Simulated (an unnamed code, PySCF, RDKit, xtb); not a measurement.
# WH3ClO4: which of the isomers drawn lies lowest?

A sample of isomers of WH3ClO4 is drawn. Aim: find which of them has the lowest free energy at 298.15 K, then its properties. The sample is small against all isomers, and the most stable one of this formula need not be in it. One structure proposed beforehand is put among the starts (marked given), to see whether the search confirms or beats it.

Plan: many cheap relaxations first (GFN2-xTB), then density-functional screening, relaxation at PBE0-D4/def2-SVP, vibrations (at GFN2-xTB) and a final energy. The numbers are computed, not measured.

1 further run of the same task is left out (set aside as unsound or not needed).

## (1) Drawing up candidates

Isomers were drawn by moving bonds and hydrogen atoms under normal valences; this is a sample, not all of them. O–O, O–halogen and N–halogen bonds and N–N–N chains are not drawn. That gives 1 candidate.

| label | SMILES | spin |
| --- | --- | --- |
| c572 | [O]=[W]([OH])([OH])([OH])[Cl] | singlet |

Candidates are built by distance geometry, with a force field where one applies, in up to four conformers (letters a to d). 6 more come from a given structure, shaken or with two atoms exchanged.

## (2) First filter: tight binding

All 10 starts are relaxed the same way. One of them, c400 (given structure with two atoms exchanged), in full:

File start.xyz:

```xyz
9
c400
Cl    -0.593400     1.101500     1.202200
O      0.631200    -0.888400     1.440000
O      1.934100    -0.240000    -0.016500
O     -0.886200    -1.900600    -0.801300
O     -0.600000     2.813900    -1.458100
W     -0.057700     0.113500    -0.494900
H      2.850000    -0.243400    -0.504800
H     -1.802800    -2.081600    -1.224500
H     -1.386800     1.278800     1.840800
```

The run is started by

```console
$ xtb start.xyz --gfn 2 --opt
```

What it wrote, shortened:

```text
* xtb version 6.7.1
[...]
          :  # basis functions                  39          :
[...]
          :  # electrons                        40          :
[...]
          :  Hamiltonian                  GFN2-xTB          :
[...]
          :  net charge                          0          :
          :  unpaired electrons                  0          :
[...]
   *** convergence criteria satisfied after 134 iterations ***
[...]
   *** GEOMETRY OPTIMIZATION CONVERGED AFTER 71 ITERATIONS ***
[...]
   *** convergence criteria satisfied after 3 iterations ***
[...]
         ::                     SUMMARY                     ::
         :::::::::::::::::::::::::::::::::::::::::::::::::::::
         :: total energy             -24.895758008598 Eh    ::
         :: gradient norm              0.000369803998 Eh/a0 ::
         :: HOMO-LUMO gap              4.750288028703 eV    ::
         ::.................................................::
         :: SCC energy               -24.986133600861 Eh    ::
         :: -> isotropic ES            0.056230082851 Eh    ::
         :: -> anisotropic ES         -0.046103482807 Eh    ::
         :: -> anisotropic XC         -0.057673858955 Eh    ::
         :: -> dispersion             -0.006854124690 Eh    ::
         :: repulsion energy           0.090375592263 Eh    ::
         :: add. restraining           0.000000000000 Eh    ::
         :: total charge               0.000000000000 e     ::
         :::::::::::::::::::::::::::::::::::::::::::::::::::::
[...]
        20        2.0000           -0.3853917             -10.4870 (HOMO)
        21                         -0.2108218              -5.7368 (LUMO)
[...]
     #   Z          covCN         q      C6AA      α(0)
     1  17          1.400    -0.110   102.616    15.498
     2   8          0.830    -0.615    26.512     6.903
     3   8          1.632    -0.529    23.545     6.550
     4   8          1.632    -0.532    23.605     6.558
     5   8          0.830    -0.622    26.677     6.924
     6  74          3.870     1.331   362.681    42.003
     7   1          0.805     0.337     0.620     1.236
     8   1          0.805     0.339     0.614     1.231
     9   1          0.844     0.402     0.477     1.083
[...]
     #   Z sym  total        # sym  WBO       # sym  WBO       # sym  WBO
 ---------------------------------------------------------------------------
     1  17      1.301 --     9      0.807     6      0.366
     2   8      2.234 --     6      1.945     5      0.105
     3   8      2.168 --     6      1.111     7      0.834
     4   8      2.159 --     6      1.109     8      0.829
     5   8      2.225 --     6      1.934     2      0.105
     6  74      6.568 --     2      1.945     5      1.934     3      1.111
                             4      1.109     1      0.366
     7   1      0.881 --     3      0.834
     8   1      0.885 --     4      0.829
     9   1      0.837 --     1      0.807
 ---------------------------------------------------------------------------
[...]
molecular dipole:
                 x           y           z       tot (Debye)
 q only:       -2.241      -0.975       0.183
   full:       -0.749      -1.911      -1.143       5.971
molecular quadrupole (traceless):
[...]
          | TOTAL ENERGY              -24.895758008598 Eh   |
          | GRADIENT NORM               0.000369803998 Eh/α |
          | HOMO-LUMO GAP               4.750288028703 eV   |
           -------------------------------------------------
[...]
```

## (3) Distinct minima at GFN2-xTB

10 of the 10 relaxations converged; 6 ended on a minimum already found. 4 distinct structures remain:

| label | start | SMILES after | spin | energy (kcal/mol) | note |
| --- | --- | --- | --- | --- | --- |
| c572c | drawn | [O]=[W]([OH])([OH])([OH])[Cl] | singlet | 0.0 |  |
| c134 | altered | [O]=[W]([OH])([OH])([OH])[Cl] | singlet | 18.1 |  |
| c854 | altered | [O][WH]1([OH])([OH])[O][Cl]1 ‡ | singlet | 28.0 |  |
| c387 | altered | [ClH].[O][W]([O])([OH])[OH] ‡ | singlet | 37.8 | loosely bound |

‡ marks the bonded skeleton alone, with all bonds drawn single: no Lewis structure was assigned that passes a check against the bond lengths.

## (4) Screening with a density functional

A choice of the minima (the low ones first, few conformers of a pattern, up to a cap) and the lowest that fell apart get a single point at r2SCAN-D4/def2-SVP on the tight-binding geometry. The lowest singlets are also tried as triplets at the same geometry (label ending in t). The first, c572c:

File input.yaml:

```yaml
crystal:
  periodic: [false, false, false]
  atoms:
    - {symbol: Cl, position_ang: [-0.110557, -3.280722, -2.299729]}
    - {symbol: O, position_ang: [-2.013288, -1.936998, -0.230026]}
    - {symbol: O, position_ang: [-1.209112, -0.699870, -2.618482]}
    - {symbol: O, position_ang: [-0.286371, 0.335797, -0.409781]}
    - {symbol: O, position_ang: [0.782514, -1.994759, 0.042283]}
    - {symbol: W, position_ang: [-0.617682, -1.420105, -1.018484]}
    - {symbol: H, position_ang: [-1.692013, -0.437617, -3.411304]}
    - {symbol: H, position_ang: [-0.575202, 1.103007, 0.091499]}
    - {symbol: H, position_ang: [1.374859, -2.386616, 0.694610]}
basis:
  gaussian: {orbitals: def2-SVP}
hamiltonian: {xc: r2scan, dispersion: d4}
scf: {lower_state_search: "off"}
output: {orbitals: {seedname: orbitals}}
```

The run is started by

```console
$ dft run input.yaml --threads 2 --pin off --max-ram 5220MiB --events-out events.jsonl --progress --plain --runs-dir runs
```

What it wrote, shortened:

```text
Warning: RAYON_NUM_THREADS=2 ignored (pool sized by the plan → 2); use --threads N
Functional definition: r2SCAN
  name "r2SCAN"
[...]
1248 factors; their error is unknown
[...]
mean field -22577.03464023 eV, -829.6907197649 hartree, gradient 1.9e-6 eV, S^2 0.000000; 0 other end points of the search recorded, 0 dependent functions left out
reference -22577.03466491 eV, -829.6907206718 hartree; 33, 33 occupied and 88, 88 virtual orbitals, 1248 factors
Total energy: -22577.09455448 eV, -829.6929215727 hartree
Checks for a lower state left out: stability, starts, cluster_reference, orbital_swaps, neighbouring_geometries, increment
```

Run time: 3.9 s. Hardware: 2 threads of Arm Neoverse V2, shared host; peak memory 0.16 GiB.

Relative energies in kcal/mol, each column from its lowest structure that stays in one piece:

| label | SMILES | spin | GFN2-xTB | r2SCAN-D4/def2-SVP |
| --- | --- | --- | --- | --- |
| c572c | [O]=[W]([OH])([OH])([OH])[Cl] | singlet | 0.0 | 0.0 |
| c134 | [O]=[W]([OH])([OH])([OH])[Cl] | singlet | 18.1 | 5.5 |
| c387 | [ClH].[O][W]([O])([OH])[OH] ‡ | singlet | 37.8 | 23.2 |
| c572ct | [O]=[W]([OH])([OH])([OH])[Cl] | triplet | – | 88.4 |
| c854 | [O][WH]1([OH])([OH])[O][Cl]1 ‡ | singlet | 28.0 | 96.5 |
| c387t | [ClH].[O][W]([O])([OH])[OH] ‡ | triplet | – | 141.2 |

‡ marks the bonded skeleton alone, with all bonds drawn single: no Lewis structure was assigned that passes a check against the bond lengths.

## (5) Third filter: density-functional geometries

3 candidates are relaxed at PBE0-D4/def2-SVP (chosen among the lowest in one piece). The first, c572c:

File input.yaml:

```yaml
crystal:
  periodic: [false, false, false]
  atoms:
    - symbol: Cl
      position_ang: [-0.110557, -3.280722, -2.299729]
    - symbol: O
      position_ang: [-2.013288, -1.936998, -0.230026]
    - symbol: O
      position_ang: [-1.209112, -0.699870, -2.618482]
    - symbol: O
      position_ang: [-0.286371, 0.335797, -0.409781]
    - symbol: O
      position_ang: [0.782514, -1.994759, 0.042283]
    - symbol: W
      position_ang: [-0.617682, -1.420105, -1.018484]
    - symbol: H
      position_ang: [-1.692013, -0.437617, -3.411304]
    - symbol: H
      position_ang: [-0.575202, 1.103007, 0.091499]
    - symbol: H
      position_ang: [1.374859, -2.386616, 0.694610]
basis:
  gaussian:
    orbitals: def2-SVP
hamiltonian:
  xc: {name: PBE0}
  dispersion: d4
scf:
  lower_state_search: "off"
relax:
  f_tol: 0.006
```

The run is started by

```console
$ dft run input.yaml --threads 2 --pin off --max-ram 5220MiB --events-out events.jsonl --progress --plain --runs-dir runs
```

What it wrote, shortened:

```text
Warning: RAYON_NUM_THREADS=2 ignored (pool sized by the plan → 2); use --threads N
[...]
Functional definition: PBE0
  name "PBE0"
[...]
1249 factors; integrals over basis functions are off by at most 1.7e-4 eV
[...]
mean field -22567.17413399 eV, -829.3283528441 hartree, gradient 6.4e-6 eV, S^2 0.000000; 0 other end points of the search recorded, 0 dependent functions left out
[...]
reference -22567.17418653 eV, -829.3283547749 hartree; 33, 33 occupied and 88, 88 virtual orbitals, 1249 factors
relax step   1: F+E_penalty+E_count = -22567.39082943 eV  Δ(F+E_penalty+E_count) = +0.000e0 eV  max|allowed force component| = 7.624e-1 eV/Å  Δτ_max = 0.0000 Å  (18 SCF iters, accepted)
[...]
relax step  11: F+E_penalty+E_count = -22567.88815370 eV  Δ(F+E_penalty+E_count) = -7.469e-4 eV  max|allowed force component| = 1.284e-1 eV/Å  Δτ_max = 0.0508 Å  (22 SCF iters, accepted)
[...]
Atom 0 at     0.065001    -3.008777    -2.321587 Å, force    -0.000703     0.000003     0.000403 eV/Å
Atom 1 at    -2.080082    -1.663027    -0.019720 Å, force     0.000156    -0.001304    -0.000253 eV/Å
Atom 2 at    -1.388639    -0.651907    -2.478770 Å, force    -0.001176     0.000128    -0.001678 eV/Å
Atom 3 at    -0.192237     0.489930    -0.311954 Å, force    -0.000600     0.002001     0.001409 eV/Å
Atom 4 at     0.659529    -2.042009     0.209436 Å, force     0.000666    -0.000961     0.001813 eV/Å
Atom 5 at    -0.671690    -1.240547    -0.840788 Å, force    -0.000921     0.003614     0.000848 eV/Å
Atom 6 at    -1.233479    -1.052686    -3.341653 Å, force     0.000235    -0.000344    -0.000968 eV/Å
Atom 7 at    -0.773183     1.190308     0.006912 Å, force     0.000711    -0.001325    -0.001140 eV/Å
Atom 8 at     1.267927    -2.739169    -0.061289 Å, force     0.001632    -0.001812    -0.000433 eV/Å
Dipole moment:     0.199626     0.421630    -0.064033 e Å
Checks for a lower state left out: stability, starts, cluster_reference, orbital_swaps, neighbouring_geometries, increment
```

Wall time 2.4 min (2 threads of Arm Neoverse V2, shared host); peak memory 0.26 GiB.

Energy change by step (eV): 0.0000, -0.0527, -0.1782, -0.2763, -0.3501, -0.4188, -0.4717, -0.4908, -0.4947, -0.4966, -0.4973, -0.4967, -0.4986, -0.4988, -0.4989, -0.4989, -0.4989, -0.4989, -0.4989, -0.4989, -0.4989, -0.4989, -0.4989, -0.4989, -0.4990, -0.4990, -0.4990, -0.4990, -0.4990, -0.4990.

After the run. Bond lengths: Cl1–W6 2.421 Å, O2–W6 1.684 Å, O3–W6 1.882 Å, O4–W6 1.872 Å, O5–W6 1.875 Å, O3–H7 0.964 Å, O4–H8 0.964 Å, O5–H9 0.964 Å. Some angles: Cl1–W6–O2 111.7°, Cl1–W6–O3 79.2°, Cl1–W6–O4 140.4°, Cl1–W6–O5 79.3°, O2–W6–O3 100.6°, O2–W6–O4 108.0°, O2–W6–O5 102.3°, O3–W6–O4 93.1°, O3–W6–O5 153.0°, O4–W6–O5 93.2°.

## (6) The relaxed candidates

| label | spin | r2SCAN-D4/def2-SVP (kcal/mol) | PBE0-D4/def2-SVP, relaxed (kcal/mol) | time | note |
| --- | --- | --- | --- | --- | --- |
| c572c | singlet | 0.0 | 0.0 | 2.4 min |  |
| c134 | singlet | 5.5 | 7.5 | 29 s |  |
| c387 | singlet | 23.2 | 11.8 | 2.2 min | fell apart ([ClH].[O][W]([O])([OH])[OH] ‡) |

‡ marks the bonded skeleton alone, with all bonds drawn single: no Lewis structure was assigned that passes a check against the bond lengths.

c572c: Bond lengths: Cl1–W6 2.421 Å, O2–W6 1.684 Å, O3–W6 1.882 Å, O4–W6 1.872 Å, O5–W6 1.875 Å, O3–H7 0.964 Å, O4–H8 0.964 Å, O5–H9 0.964 Å. Some angles: Cl1–W6–O2 111.7°, Cl1–W6–O3 79.2°, Cl1–W6–O4 140.4°, Cl1–W6–O5 79.3°, O2–W6–O3 100.6°, O2–W6–O4 108.0°, O2–W6–O5 102.3°, O3–W6–O4 93.1°, O3–W6–O5 153.0°, O4–W6–O5 93.2°.

c134: Bond lengths: Cl1–W6 2.427 Å, O2–W6 1.701 Å, O3–W6 1.883 Å, O4–W6 1.875 Å, O5–W6 1.875 Å, O3–H7 0.971 Å, O4–H8 0.966 Å, O5–H9 0.966 Å. Some angles: Cl1–W6–O2 175.6°, Cl1–W6–O3 83.5°, Cl1–W6–O4 86.8°, Cl1–W6–O5 86.8°, O2–W6–O3 92.2°, O2–W6–O4 95.5°, O2–W6–O5 95.5°, O3–W6–O4 120.4°, O3–W6–O5 120.4°, O4–W6–O5 117.6°.

c387: Bond lengths: O2–W6 1.701 Å, O3–W6 1.720 Å, O4–W6 1.867 Å, O5–W6 1.877 Å, Cl1–H7 1.311 Å, O4–H8 0.977 Å, O5–H9 0.963 Å. Angles: O2–W6–O3 108.6°, O2–W6–O4 109.3°, O2–W6–O5 110.0°, O3–W6–O4 106.9°, O3–W6–O5 109.6°, O4–W6–O5 112.3°, W6–O4–H8 120.6°, W6–O5–H9 129.9°.

## (7) Harmonic analysis of the finalists

The lowest few in one piece go on as finalists (c387 drops out). In this search the thermal terms come from GFN2-xTB at its own nearest minimum. The first, c572c:

File start.xyz:

```xyz
9
c572c
Cl     0.065001    -3.008777    -2.321587
O     -2.080082    -1.663027    -0.019720
O     -1.388639    -0.651907    -2.478770
O     -0.192237     0.489930    -0.311954
O      0.659529    -2.042009     0.209436
W     -0.671690    -1.240547    -0.840788
H     -1.233479    -1.052686    -3.341653
H     -0.773183     1.190308     0.006912
H      1.267927    -2.739169    -0.061289
```

The run is started by

```console
$ xtb start.xyz --gfn 2 --ohess tight
```

What it wrote, shortened:

```text
* xtb version 6.7.1
[...]
          :  # basis functions                  39          :
[...]
          :  # electrons                        40          :
[...]
          :  Hamiltonian                  GFN2-xTB          :
[...]
          :  net charge                          0          :
          :  unpaired electrons                  0          :
[...]
   *** convergence criteria satisfied after 25 iterations ***
[...]
   *** GEOMETRY OPTIMIZATION CONVERGED AFTER 32 ITERATIONS ***
[...]
   *** convergence criteria satisfied after 4 iterations ***
[...]
         ::                     SUMMARY                     ::
         :::::::::::::::::::::::::::::::::::::::::::::::::::::
         :: total energy             -24.956012034005 Eh    ::
         :: gradient norm              0.000449842107 Eh/a0 ::
         :: HOMO-LUMO gap              4.932268170195 eV    ::
         ::.................................................::
         :: SCC energy               -25.044030801373 Eh    ::
         :: -> isotropic ES           -0.019861886465 Eh    ::
         :: -> anisotropic ES         -0.005848737516 Eh    ::
         :: -> anisotropic XC         -0.015105511789 Eh    ::
         :: -> dispersion             -0.006953644665 Eh    ::
         :: repulsion energy           0.088018767368 Eh    ::
         :: add. restraining           0.000000000000 Eh    ::
         :: total charge              -0.000000000000 e     ::
         :::::::::::::::::::::::::::::::::::::::::::::::::::::
[...]
        20        2.0000           -0.4199878             -11.4285 (HOMO)
        21                         -0.2387292              -6.4962 (LUMO)
[...]
molecular dipole:
                 x           y           z       tot (Debye)
 q only:        0.698       1.093       0.009
   full:        0.854       1.883       0.254       5.295
molecular quadrupole (traceless):
[...]
          | TOTAL ENERGY              -24.956012034157 Eh   |
          | TOTAL ENTHALPY            -24.907002829406 Eh   |
          | TOTAL FREE ENERGY         -24.955314188440 Eh   |
          | GRADIENT NORM               0.000449484414 Eh/α |
[...]
```

## (8) Thermal terms of the finalists

As xtb prints them, at 298.15 K, with its own treatment of low modes:

| label | SMILES | spin | lowest mode (cm⁻¹) | zero-point (kcal/mol) | G − E (kcal/mol) |
| --- | --- | --- | --- | --- | --- |
| c572c | [O]=[W]([OH])([OH])([OH])[Cl] | singlet | 65 | 23.3 | 0.4 |
| c134 | [O][W]([OH])([OH])([OH])[Cl] ‡ | singlet | 48 | 23.6 | 0.9 |

‡ marks the bonded skeleton alone, with all bonds drawn single: no Lewis structure was assigned that passes a check against the bond lengths.

## (9) The final energy

Single points at CCSD(T)/def2-SVP + MP2/def2-TZVPP - MP2/def2-SVP on the refined geometries decide the order.

c572c, CCSD(T)/def2-SVP:

File input.yaml:

```yaml
crystal:
  periodic: [false, false, false]
  atoms:
    - symbol: Cl
      position_ang: [0.065001, -3.008777, -2.321587]
    - symbol: O
      position_ang: [-2.080082, -1.663027, -0.019720]
    - symbol: O
      position_ang: [-1.388639, -0.651907, -2.478770]
    - symbol: O
      position_ang: [-0.192237, 0.489930, -0.311954]
    - symbol: O
      position_ang: [0.659529, -2.042009, 0.209436]
    - symbol: W
      position_ang: [-0.671690, -1.240547, -0.840788]
    - symbol: H
      position_ang: [-1.233479, -1.052686, -3.341653]
    - symbol: H
      position_ang: [-0.773183, 1.190308, 0.006912]
    - symbol: H
      position_ang: [1.267927, -2.739169, -0.061289]
basis:
  gaussian: {orbitals: def2-SVP}
correlation: {method: ccsd_t, frozen_orbitals: {Cl: 5, W: 0, H: 0, O: 1}}
```

The run is started by

```console
$ dft run input.yaml --threads 2 --pin off --max-ram 5220MiB --events-out events.jsonl --progress --plain --runs-dir runs
```

What it wrote, shortened:

```text
Warning: RAYON_NUM_THREADS=2 ignored (pool sized by the plan → 2); use --threads N
Functional definition: HF
  name "HF"
[...]
1150 factors; integrals over basis functions are off by at most 6.2e-4 eV
[...]
mean field -22499.57367091 eV, -826.8440816471 hartree, gradient 3.1e-6 eV, S^2 0.000000; 0 other end points of the search recorded, 0 dependent functions left out
9 core orbitals not correlated: weight in the atoms' cores, before any rotation towards them, 1.000 or more for the frozen orbitals, at most 0.000 for the correlated occupied ones
reference -22499.57367091 eV, -826.8440816471 hartree; 24, 24 occupied and 88, 88 virtual orbitals, 1150 factors
second order -34.89357576 eV of doubles, -0.00000000 eV of singles
cycle   1  -32.04229591 eV  change     2.9e0 eV  update   2.8e-1
[...]
cycle  13  -33.91029904 eV  change   -4.9e-5 eV  update   9.6e-6
perturbative correction -1.39140634 eV, -0.0511332397 hartree
Total energy: -22534.87537628 eV, -828.1413953912 hartree
```

Wall time 49 s (2 threads of Arm Neoverse V2, shared host); peak memory 0.83 GiB.

## (10) c572c at MP2/def2-TZVPP

File input.yaml:

```yaml
crystal:
  periodic: [false, false, false]
  atoms:
    - {symbol: Cl, position_ang: [0.065001, -3.008777, -2.321587]}
    - {symbol: O, position_ang: [-2.080082, -1.663027, -0.019720]}
    - {symbol: O, position_ang: [-1.388639, -0.651907, -2.478770]}
    - {symbol: O, position_ang: [-0.192237, 0.489930, -0.311954]}
    - {symbol: O, position_ang: [0.659529, -2.042009, 0.209436]}
    - {symbol: W, position_ang: [-0.671690, -1.240547, -0.840788]}
    - {symbol: H, position_ang: [-1.233479, -1.052686, -3.341653]}
    - {symbol: H, position_ang: [-0.773183, 1.190308, 0.006912]}
    - {symbol: H, position_ang: [1.267927, -2.739169, -0.061289]}
basis:
  gaussian: {orbitals: def2-TZVPP}
correlation: {method: mp2, frozen_orbitals: {Cl: 5, W: 0, H: 0, O: 1}}
```

The run is started by

```console
$ dft run input.yaml --threads 2 --pin off --max-ram 5220MiB --events-out events.jsonl --progress --plain --runs-dir runs
```

What it wrote:

```text
Warning: RAYON_NUM_THREADS=2 ignored (pool sized by the plan → 2); use --threads N
[... 2 set-up lines as earlier in the session ...]
  exchange = exact_x
  correlation = 0
1696 factors; integrals over basis functions are off by at most 1.0e-3 eV
mean field evaluation 1: about -22502.3910 eV, gradient 8.6e1 eV
mean field evaluation 2: about -22502.7536 eV, gradient 8.6e1 eV
mean field evaluation 4: about -22514.9413 eV, gradient 1.6e1 eV
mean field evaluation 8: about -22515.4270 eV, gradient 1.4e0 eV
mean field evaluation 16: about -22515.4325 eV, gradient 2.9e-6 eV
mean field -22515.43248944 eV, -827.4268824786 hartree, gradient 2.8e-6 eV, S^2 0.000000; 0 other end points of the search recorded, 0 dependent functions left out
9 core orbitals not correlated: weight in the atoms' cores, before any rotation towards them, 1.000 or more for the frozen orbitals, at most 0.000 for the correlated occupied ones
reference -22515.43248944 eV, -827.4268824786 hartree; 24, 24 occupied and 231, 231 virtual orbitals, 1696 factors
second order -45.58159005 eV of doubles, -0.00000000 eV of singles
Total energy: -22561.01407949 eV, -829.1019750167 hartree
```

It took 11 s on 2 threads of Arm Neoverse V2, shared host; peak memory 0.73 GiB.

(Part 1 of 2 ends here.)
